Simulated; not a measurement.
# Al(111): molecular dynamics

Purpose: to see how the atoms of the slab or sheet move when hot. The start is relaxed first. Runs: 40 steps of 3 fs under a Langevin thermostat at 700 K; 70 steps of 2 fs under a Langevin thermostat at 1400 K. The slab cell is 3×3, 3 layers thick.

Program: an electronic-structure code. Level of theory: DFT r2SCAN+D3(BJ), plane waves, PAW, scalar-relativistic, no spin polarisation. These are calculated values, not measurements.

## (1) The system as given

The cell holds 27 atoms (Al27): a = 8.591 Å, b = 8.591 Å, c = 16.677 Å, α = 90.00°, β = 90.00°, γ = 60.00°.

Its coordinates follow in the input file.

## (2) Preparing the start

input.yaml reads:

```yaml
accuracy: low
crystal:
  lattice:
    - [8.591347, 0.0, 0.0]
    - [4.295674, 7.440325, 0.0]
    - [0.0, 0.0, 16.676537]
  atoms:
    - { symbol: Al, position: [0.1111111, 0.1111111, 0.0599645] }
    - { symbol: Al, position: [0.4444444, 0.1111111, 0.0599645] }
    - { symbol: Al, position: [0.7777778, 0.1111111, 0.0599645] }
    - { symbol: Al, position: [0.1111111, 0.4444444, 0.0599645] }
    - { symbol: Al, position: [0.4444444, 0.4444444, 0.0599645] }
    - { symbol: Al, position: [0.7777778, 0.4444444, 0.0599645] }
    - { symbol: Al, position: [0.1111111, 0.7777778, 0.0599645] }
    - { symbol: Al, position: [0.4444444, 0.7777778, 0.0599645] }
    - { symbol: Al, position: [0.7777778, 0.7777778, 0.0599645] }
    - { symbol: Al, position: [-0.1111111, 0.2222222, 0.2001776] }
    - { symbol: Al, position: [0.2222222, 0.2222222, 0.2001776] }
    - { symbol: Al, position: [0.5555556, 0.2222222, 0.2001776] }
    - { symbol: Al, position: [-0.1111111, 0.5555556, 0.2001776] }
    - { symbol: Al, position: [0.2222222, 0.5555556, 0.2001776] }
    - { symbol: Al, position: [0.5555556, 0.5555556, 0.2001776] }
    - { symbol: Al, position: [-0.1111111, 0.8888889, 0.2001776] }
    - { symbol: Al, position: [0.2222222, 0.8888889, 0.2001776] }
    - { symbol: Al, position: [0.5555556, 0.8888889, 0.2001776] }
    - { symbol: Al, position: [0.0, 0.0, 0.3403906] }
    - { symbol: Al, position: [0.3333333, 0.0, 0.3403906] }
    - { symbol: Al, position: [0.6666667, 0.0, 0.3403906] }
    - { symbol: Al, position: [0.0, 0.3333333, 0.3403906] }
    - { symbol: Al, position: [0.3333333, 0.3333333, 0.3403906] }
    - { symbol: Al, position: [0.6666667, 0.3333333, 0.3403906] }
    - { symbol: Al, position: [0.0, 0.6666667, 0.3403906] }
    - { symbol: Al, position: [0.3333333, 0.6666667, 0.3403906] }
    - { symbol: Al, position: [0.6666667, 0.6666667, 0.3403906] }
basis:
  ecutwfc: 500.0
kpoints:
  mp_grid: { grid: [2, 2, 1] }
hamiltonian:
  xc: r2scan
  dispersion: d3bj
scf:
  occupations: { method: fermi_dirac, width: 0.15 }
  lower_state_search: "off"
relax:
  f_tol: 0.08
  max_steps: 25
  adjacent_minimum: "off"
  constraints: [{ sites: [0, 1, 2, 3, 4, 5, 6, 7, 8] }]
output:
  write_density: true
  write_potential: true
  elf: true
  volumetric_format: npy
```

Launch:

```sh
> dft run input.yaml --threads 2 --pin off --max-ram 5120MiB --backend cpu --events-out ev --progress --plain --runs-dir out
```

Log (excerpt; [...] marks lines left out):

```text
Warning: the atoms were moved onto the symmetric positions of the space group found under crystal.symmetry.tolerance 1.0e-5 (fractional; no operation is sought that the atoms, as they stand in a round, miss by more than twice it, and no atom is moved by as much as it), and the run uses [...]
Warning: crystal.symmetry: narrowed to the stabiliser of the relax constraints — unitary ops 108 → 54; lowered at sites 0, 1, 2, 3, 4, 5, 6, 7, 8, 18, 19, 20, 21, 22, 23, 24, 25, 26 (the operations that carried what is held of a site onto what its image site leaves free; the constrained [...]
Warning: the engine holds no damping parameters fitted to this dispersion correction and functional, so the run takes those fitted to r2scan beside the three-body term, which d3bj leaves out (hamiltonian.dispersion, under Limitations)
settings of this run that can trade accuracy for cost: accuracy: low. Do not mix this run's numbers with those of runs without the same settings; the input reference describes each key
Warning: RAYON_NUM_THREADS=2 ignored (pool sized by the plan → 2); use --threads N
band count auto-derived: 71 (N_el = 81.0; filled up to band 41; 68 by the electrons, moments and atoms)
[...]
Pseudopotentials: kind: paw
Pseudopotential: Al, paw, valence charge 3, recommended cutoff 500 eV (meta_gga), Al.paw
Functional definition: r2SCAN
[...]
Crystal: 27 atoms, lattice volume = 1066.004 Å³
Basis set: ecut = 500 eV, 27109 PW (Γ), exchange–correlation on 192×192×375 points (27 copies of the dense FFT grid, shifted against one another)
Bands: 71, of which v1, the nominal top of the filled ones, is band 41 counted from 1 (40 counted from 0)
Symmetry: 54 space group operations
k-points: 2 of 4
[...]
SCF iter   1: F=-14587.296315 eV  HF=-14587.139932 eV  |F-HF|=1.56e-1  |Δ(HF+E_count)|=         —  Δρ=2.47e-3  dr2=8.47e-2  dr2_τ=8.86e-2  ethr=1.77e-3  ⟨swp⟩=11.5  Hψ=848  notcnv=0
[...]
relax step   1: F+E_penalty+E_count = -14587.32216813 eV  Δ(F+E_penalty+E_count) = +0.000e0 eV  max|allowed force component| = 1.161e-1 eV/Å  Δτ_max = 0.0000 Å  (6 SCF iters, dr2 threshold 1.00e-4 eV, accepted)
[...]
SCF iter   7: F=-14587.365125 eV  HF=-14587.365125 eV  |F-HF|=6.37e-8  |Δ(HF+E_count)|=   4.79e-8  Δρ=1.21e-6  dr2=9.50e-8  dr2_τ=9.71e-11  ethr=8.50e-11  ⟨swp⟩=8.0  Hψ=995  notcnv=0
```

## (3) The output, continued: start relaxed

The log, continued:

```text
SCF 2 converged in 7 iterations: F = -14587.365125 eV  dr2 = 9.50e-8
relax step   2: F+E_penalty+E_count = -14587.36512461 eV  Δ(F+E_penalty+E_count) = -4.296e-2 eV  max|allowed force component| = 4.031e-2 eV/Å  Δτ_max = 0.1107 Å  (7 SCF iters, accepted)
NSCF: frozen V_eff on 2 k-points
the band table was solved once a step of the walk had ended and its energy, with any forces and stress, was formed, with the checks that follow a solve (863 applications of the Hamiltonian). They found nothing against the state; the energy, forces and stress were not computed again (output.eigenvalues in the input reference)
iter 1 solved again at ethr=1.16e-10 eV; its pass at ethr=3.10e-3 eV (dr2=9.40e-8 eV) is discarded
SCF iter   1: F=-14587.365125 eV  HF=-14587.365125 eV  |F-HF|=6.37e-8  |Δ(HF+E_count)|=         —  Δρ=1.21e-6  dr2=9.50e-8  dr2_τ=9.71e-11  ethr=1.16e-10  ⟨swp⟩=1.0  Hψ=482  notcnv=0
preconditioner: auto → LDOS  [metal: Δε(μ)=0.123 eV  Ē_g=6.760 eV  σ=0.150 eV  W_gap=0.20  n_scr=110 (ndim 8)  ℏωp=10.2 eV  f_vac=0.432  D(μ)=17.44/eV (n_scr^D=86)  β→1.0]
SCF iter   2: F=-14587.365125 eV  HF=-14587.365125 eV  |F-HF|=1.02e-8  |Δ(HF+E_count)|=   1.43e-8  Δρ=4.00e-7  dr2=1.25e-8  dr2_τ=1.19e-11  ethr=1.16e-10  ⟨swp⟩=9.5  Hψ=818  notcnv=0
SCF 3 converged in 2 iterations: F = -14587.365125 eV  dr2 = 1.25e-8
NSCF: frozen V_eff on 2 k-points
the band table was solved once a step of the walk had ended and its energy, with any forces and stress, was formed, with the checks that follow a solve (738 applications of the Hamiltonian). They found nothing against the state; the energy, forces and stress were not computed again (output.eigenvalues in the input reference)
WARN: The output density's exchange-correlation potential varies sharply where the density is thin. Do not read a vacuum level from v_tot or v_xc, or from such a field of the output density. On a cell that repeats whose density bears no net charge and no dipole along the vacuum's axis use v_es (v_loc + v_h of the components); under efield.dipole_correction with no amplitude use v_es + v_field, which holds any external_charges[].barrier, or the levels of the report's work_function block, which leave it out; under a non-zero efield.amplitude the vacuum is tilted and has no level; on a cell that repeats and bears such a dipole with no correction it is tilted too, and efield.dipole_correction with no amplitude gives each side of its ramp a level where efield: is served; in a cell that repeats whose density bears a net charge (total_charge, or a fill off its count) it is curved and has none; of a slab under crystal.periodic whose density bears no net charge use v_es, which has a level on each side, short of where the two are joined; of another it falls or rises all the way out and has none; of a slab beside external_charges read slab_vacuum_level instead, which it has where they leave it neutral. The grid or the basis barely resolves most such structure, and the values can differ between equally converged runs; as a rule a tighter scf.convergence.dr2_threshold does not remove it. Where the density itself ripples (under the LDA too) a higher basis.ecutwfc lessens it. The files hold the spikes' plane waves up to the density's cutoff. Files: v_tot_of_output_density and the like, and their columns of v_z.tsv (output.write_potential); v_xc_of_output_density and the like, and their columns of v_comp_z.tsv (output.write_potential_components). Measured: with its Gaussian average of σ = 0.25 Å subtracted twice, the exchange-correlation potential is over 0.1 eV at 2343 of the grid points where the equally averaged density (valence and model cores) is under 1e-3 e/Å³, and 0.308 eV at the most among them, at an averaged density of 1.9e-7 e/Å³. The input density's (outcome.potential() and, of a run that writes arrays, v_tot and v_xc) is over 0.1 eV, so measured, at 567 points of its own thin density, 0.303 eV at the most. See output.write_potential in the manual, Limitations
SCF converged after 2 iterations
Free energy (F): -14587.365125 eV
Harris-Foulkes:  -14587.365125 eV  (|F-HF|=1.02e-8)
Internal energy: -14586.186055 eV  (E = F + TS)
E sigma→0 (E₀):  -14586.775590 eV
Entropy (-TS):   -1.179070 eV (-43.669 meV/atom)
Fermi energy:    0.814430 eV
--- Per-component energies (eV) ---
  E_band       = -270.305807
  E_kinetic    = 591.757544
  E_local      = -8805.355855  (includes V_loc(G=0)·N_el)
  E_nonlocal   = 263.548359
  E_hartree    = 4275.842890
  E_xc         = -971.776861
  E_vxc        = -813.769019  (∫ρ·V_xc dr)
  E_paw        = -12772.372513  (= ΣΔE_a)
  E_vpaw       = -90.707294  (= ΣTr[D̂ρ^β])
  E_aug_tail   = -0.000021  (compensation charges beyond the density's cutoff)
  E_vtau       = 32.536297  (kinetic-family band-sum trace: ∫τ·v_τ [+ j·A + Jᵃ·Aᵃ] dr)
  E_ewald      = 2836.444685
  E_disp       = -2.651366  (pairwise vdW)
  E_core_change = -1.622917  (= ΣΔE_core)
  E_smearing   = -1.179070  (= −TS)
  E_closure    = 0.000000  (closes the sum)
  Σ components = -14587.365125   (vs F -14587.365125, Δ=0.00e0)
--- Forces (eV/Å), atoms counted from 1 ---
  atom   1  Al    -0.00000000    -0.00000000    -0.02857407
  atom   2  Al    -0.00000000    -0.00000000    -0.02857407
  atom   3  Al    -0.00000000    -0.00000000    -0.02857407
  atom   4  Al    -0.00000000    -0.00000000    -0.02857407
  atom   5  Al    -0.00000000    -0.00000000    -0.02857407
  atom   6  Al    -0.00000000    -0.00000000    -0.02857407
  atom   7  Al    -0.00000000    -0.00000000    -0.02857407
  atom   8  Al    -0.00000000    -0.00000000    -0.02857407
  atom   9  Al    -0.00000000    -0.00000000    -0.02857407
  atom  10  Al    -0.00000000    -0.00000000    -0.01175808
  atom  11  Al    -0.00000000    -0.00000000    -0.01175808
  atom  12  Al    -0.00000000    -0.00000000    -0.01175808
  atom  13  Al    -0.00000000    -0.00000000    -0.01175808
  atom  14  Al    -0.00000000    -0.00000000    -0.01175808
  atom  15  Al    -0.00000000    -0.00000000    -0.01175808
  atom  16  Al    -0.00000000    -0.00000000    -0.01175808
  atom  17  Al    -0.00000000    -0.00000000    -0.01175808
  atom  18  Al    -0.00000000    -0.00000000    -0.01175808
  atom  19  Al     0.00000000     0.00000000     0.04030225
  atom  20  Al     0.00000000     0.00000000     0.04030225
  atom  21  Al     0.00000000     0.00000000     0.04030225
  atom  22  Al     0.00000000     0.00000000     0.04030225
  atom  23  Al     0.00000000     0.00000000     0.04030225
  atom  24  Al     0.00000000     0.00000000     0.04030225
  atom  25  Al     0.00000000     0.00000000     0.04030225
  atom  26  Al     0.00000000     0.00000000     0.04030225
  atom  27  Al     0.00000000     0.00000000     0.04030225
  max |Σ_I F_I| component: 2.69e-4 eV/Å
--- Band table (eV) ---
  k-point 0: bands = ["-10.2769", "-8.3627", "-7.4729", "-7.4729", "-7.4729", "-7.4729", "-7.4729", "-7.4729", "-5.5829", "-5.5829", "-5.5829", "-5.5829", "-5.5829", "-5.5829", "-5.4148", "-2.6825", "-2.6825", "-2.6825", "-2.6825", "-2.6825", "-2.6825", "-2.2465", "-2.1160", "-2.1160", "-2.1154", "-2.1154", "-1.9107", "-1.9107", "-0.8142", "-0.8142", "0.1201", "0.1201", "0.1214", "0.1214", "0.3130", "0.3130", "0.3130", "0.3130", "0.3130", "0.3130", "0.8575", "0.8575", "0.8575", "0.8575", "0.8575", "0.8575", "1.6885", "2.5588", "2.5588", "2.5588", "2.5588", "2.5588", "2.5588", "2.9441", "2.9441", "2.9447", "2.9447", "3.3391", "3.3391", "4.4829", "4.4943", "4.4943", "4.4943", "4.4943", "4.4943", "4.4943", "5.0637", "5.3618", "5.3618", "5.3618", "5.3618"]
  k-point 1: bands = ["-9.5708", "-9.5708", "-8.1687", "-8.1687", "-7.6620", "-7.6620", "-6.2717", "-6.2717", "-5.4070", "-5.4070", "-5.4070", "-5.4070", "-4.7179", "-4.7179", "-4.1238", "-3.9813", "-3.5481", "-3.5481", "-3.5481", "-3.5481", "-3.3452", "-3.3452", "-2.5117", "-1.8314", "-1.5733", "-1.5733", "-1.5149", "-1.5149", "-1.5149", "-1.5149", "-0.5164", "-0.5164", "-0.5164", "-0.5164", "-0.2373", "-0.2373", "0.6488", "0.6488", "0.6488", "0.6488", "0.7344", "0.9738", "2.2644", "2.2644", "2.2644", "2.2644", "2.3322", "2.3322", "2.7432", "2.7432", "2.7432", "2.7432", "3.2532", "3.2532", "3.6419", "3.6419", "3.6419", "3.6419", "3.7819", "3.8540", "3.8655", "3.8655", "4.6208", "4.6208", "4.7444", "4.7444", "4.7444", "4.7444", "5.0982", "5.0982", "5.4449"]
--- Relaxed structure (2 steps of the walk, 2 accepted, 0 SCFs on fresh bases) ---
  F+E_penalty+E_count = -14587.36512461 eV   max|allowed force component| = 4.031e-2 eV/Å
  atoms:
    - { symbol: Al, position: [0.11111111111111109, 0.11111111111111108, 0.059964516666666676] }
    - { symbol: Al, position: [0.4444444444444445, 0.11111111111111108, 0.059964516666666676] }
    - { symbol: Al, position: [0.7777777777777778, 0.11111111111111108, 0.059964516666666676] }
    - { symbol: Al, position: [0.11111111111111116, 0.4444444444444443, 0.059964516666666676] }
    - { symbol: Al, position: [0.4444444444444444, 0.44444444444444436, 0.059964516666666676] }
    - { symbol: Al, position: [0.7777777777777779, 0.4444444444444443, 0.059964516666666676] }
    - { symbol: Al, position: [0.1111111111111111, 0.7777777777777778, 0.059964516666666676] }
    - { symbol: Al, position: [0.4444444444444444, 0.7777777777777777, 0.059964516666666676] }
    - { symbol: Al, position: [0.7777777777777778, 0.7777777777777778, 0.059964516666666676] }
    - { symbol: Al, position: [-0.11111111111111108, 0.22222222222222218, 0.1969457257915386] }
    - { symbol: Al, position: [0.22222222222222227, 0.2222222222222222, 0.1969457257915386] }
    - { symbol: Al, position: [0.5555555555555557, 0.22222222222222218, 0.1969457257915386] }
    - { symbol: Al, position: [-0.11111111111111105, 0.5555555555555555, 0.1969457257915386] }
    - { symbol: Al, position: [0.22222222222222232, 0.5555555555555555, 0.1969457257915386] }
    - { symbol: Al, position: [0.5555555555555556, 0.5555555555555554, 0.1969457257915386] }
    - { symbol: Al, position: [-0.11111111111111105, 0.8888888888888888, 0.1969457257915386] }
    - { symbol: Al, position: [0.22222222222222238, 0.8888888888888887, 0.1969457257915386] }
    - { symbol: Al, position: [0.5555555555555556, 0.8888888888888887, 0.1969457257915386] }
    - { symbol: Al, position: [-8.259409385783772e-19, -3.204545747424529e-26, 0.3337523484647036] }
    - { symbol: Al, position: [0.3333333333333333, 0.0, 0.3337523484647036] }
    - { symbol: Al, position: [0.6666666666666666, 0.0, 0.3337523484647036] }
    - { symbol: Al, position: [0.0, 0.33333333333333326, 0.3337523484647036] }
    - { symbol: Al, position: [0.3333333333333333, 0.3333333333333333, 0.3337523484647036] }
    - { symbol: Al, position: [0.6666666666666666, 0.33333333333333326, 0.3337523484647036] }
    - { symbol: Al, position: [0.0, 0.6666666666666665, 0.3337523484647036] }
    - { symbol: Al, position: [0.3333333333333333, 0.6666666666666665, 0.3337523484647036] }
    - { symbol: Al, position: [0.6666666666666666, 0.6666666666666666, 0.3337523484647036] }
settings of this run that can trade accuracy for cost: accuracy: low. Do not mix this run's numbers with those of runs without the same settings; the input reference describes each key
```

It took 54 s on 2 threads of Arm Neoverse V1, shared host; peak memory 2.1 GiB.

The steps of the relaxation:

```
step  energy from step 1 (eV/cell)  largest force component (eV/Å)
   1                        0.0000                          0.1161
   2                       -0.0430                          0.0403
```

Step 1 is the start. 9 atoms are held fixed.

The largest move, 0.11 Å, is shared by several atoms, Al27 among them.

## (4) Run 1

40 steps of 3 fs under a Langevin thermostat at 700 K, from the relaxed start.

input.yaml reads:

```yaml
accuracy: low
crystal:
  lattice:
    - [8.591347, 0.0, 0.0]
    - [4.295674, 7.440325, 0.0]
    - [0.0, 0.0, 16.676537]
  atoms:
    - { symbol: Al, position: [0.11111111, 0.1111111, 0.05996452] }
    - { symbol: Al, position: [0.44444446, 0.11111109, 0.05996452] }
    - { symbol: Al, position: [0.77777781, 0.11111108, 0.05996452] }
    - { symbol: Al, position: [0.11111111, 0.44444442, 0.05996452] }
    - { symbol: Al, position: [0.44444446, 0.44444441, 0.05996452] }
    - { symbol: Al, position: [0.7777778, 0.4444444, 0.05996452] }
    - { symbol: Al, position: [0.11111111, 0.77777775, 0.05996452] }
    - { symbol: Al, position: [0.44444446, 0.77777773, 0.05996452] }
    - { symbol: Al, position: [0.7777778, 0.77777772, 0.05996452] }
    - { symbol: Al, position: [-0.11111112, 0.22222222, 0.19694573] }
    - { symbol: Al, position: [0.22222223, 0.22222221, 0.19694573] }
    - { symbol: Al, position: [0.55555557, 0.22222219, 0.19694573] }
    - { symbol: Al, position: [-0.11111112, 0.55555554, 0.19694573] }
    - { symbol: Al, position: [0.22222223, 0.55555553, 0.19694573] }
    - { symbol: Al, position: [0.55555557, 0.55555551, 0.19694573] }
    - { symbol: Al, position: [-0.11111112, 0.88888886, 0.19694573] }
    - { symbol: Al, position: [0.22222223, 0.88888885, 0.19694573] }
    - { symbol: Al, position: [0.55555557, 0.88888884, 0.19694573] }
    - { symbol: Al, position: [0.0, 0.0, 0.33375235] }
    - { symbol: Al, position: [0.33333335, -1.0e-08, 0.33375235] }
    - { symbol: Al, position: [0.66666669, -3.0e-08, 0.33375235] }
    - { symbol: Al, position: [0.0, 0.33333332, 0.33375235] }
    - { symbol: Al, position: [0.33333334, 0.33333331, 0.33375235] }
    - { symbol: Al, position: [0.66666669, 0.3333333, 0.33375235] }
    - { symbol: Al, position: [0.0, 0.66666664, 0.33375235] }
    - { symbol: Al, position: [0.33333334, 0.66666663, 0.33375235] }
    - { symbol: Al, position: [0.66666669, 0.66666662, 0.33375235] }
basis:
  ecutwfc: 500.0
kpoints:
  mp_grid: { grid: [2, 2, 1] }
hamiltonian:
  xc: r2scan
  dispersion: d3bj
scf:
  occupations: { method: fermi_dirac, width: 0.15 }
  lower_state_search: "off"
md:
  timestep: 3.0
  n_steps: 40
  ensemble: nvt_langevin
  temperature: 700.0
  initial_velocities: maxwell_boltzmann
  seed: 42405
  friction: 0.05
  constraints: [{ sites: [0, 1, 2, 3, 4, 5, 6, 7, 8] }]
```

Launch:

```sh
> dft run input.yaml --threads 2 --pin off --max-ram 5120MiB --backend cpu --events-out ev --progress --plain --runs-dir out
```

Log (excerpt; [...] marks lines left out):

```text
Warning: md: disabling space-group detection — thermal motion breaks the input geometry's symmetry, so no spatial operation reduces the k-mesh or symmetrises the density; time reversal is kept, so that k and −k are solved as one point where they differ and the mesh holds both, and exact [...]
Warning: the engine holds no damping parameters fitted to this dispersion correction and functional, so the run takes those fitted to r2scan beside the three-body term, which d3bj leaves out (hamiltonian.dispersion, under Limitations)
settings of this run that can trade accuracy for cost: accuracy: low. Do not mix this run's numbers with those of runs without the same settings; the input reference describes each key
[...]
Warning: RAYON_NUM_THREADS=2 ignored (pool sized by the plan → 2); use --threads N
[...]
Basis set: ecut = 500 eV, 27109 PW (Γ), exchange–correlation on 192×192×375 points (27 copies of the dense FFT grid, shifted against one another)
Bands: 71, of which v1, the nominal top of the filled ones, is band 41 counted from 1 (40 counted from 0)
Symmetry: 1 space group operations
k-points: 4
[...]
SCF iter   1: F=-14587.319923 eV  HF=-14587.190198 eV  |F-HF|=1.30e-1  |Δ(HF+E_count)|=         —  Δρ=2.45e-3  dr2=1.09e-1  dr2_τ=9.71e-2  ethr=1.77e-3  ⟨swp⟩=14.0  Hψ=2093  notcnv=0
[...]
md step     0: t =     0.00 fs  T =   700.0 K  F+E_penalty+E_count = -14587.36512468 eV  E_kin = 1.628676 eV  (7 SCF iters)
[...]
md step     5: t =    15.00 fs  T =   486.8 K  F+E_penalty+E_count = -14587.05258326 eV  E_kin = 1.132551 eV  (6 SCF iters)
[...]
md step     6: t =    18.00 fs  T =   440.2 K  F+E_penalty+E_count = -14586.96053652 eV  E_kin = 1.024118 eV  (6 SCF iters)
[...]
```

## (5) The log goes on: dynamics from the start

Output, continued (excerpt; [...] marks lines left out):

```text
md step     7: t =    21.00 fs  T =   511.9 K  F+E_penalty+E_count = -14586.86626919 eV  E_kin = 1.191041 eV  (6 SCF iters)
[...]
md step    15: t =    45.00 fs  T =   618.4 K  F+E_penalty+E_count = -14586.03870738 eV  E_kin = 1.438781 eV  (6 SCF iters)
[...]
md step    23: t =    69.00 fs  T =   666.1 K  F+E_penalty+E_count = -14585.98844199 eV  E_kin = 1.549785 eV  (6 SCF iters)
[...]
  atom   6  Al    -0.15894277     0.18716314    -0.53233136
  atom   7  Al    -0.15763803     0.00057680     0.04178924
  atom   8  Al    -0.25050468    -0.03923054     0.02724914
[...]
--- MD trajectory: 40 steps, t = 0.0 → 120.0 fs ---
  final state: T = 589.5 K   F+E_penalty+E_count = -14585.70338915 eV   E_kin = 1.371479 eV
settings of this run that can trade accuracy for cost: accuracy: low. Do not mix this run's numbers with those of runs without the same settings; the input reference describes each key
```

Run time: 22 min. Hardware: 2 threads of Arm Neoverse V1, shared host; peak memory 2.5 GiB.

[end of part 1 of 3]
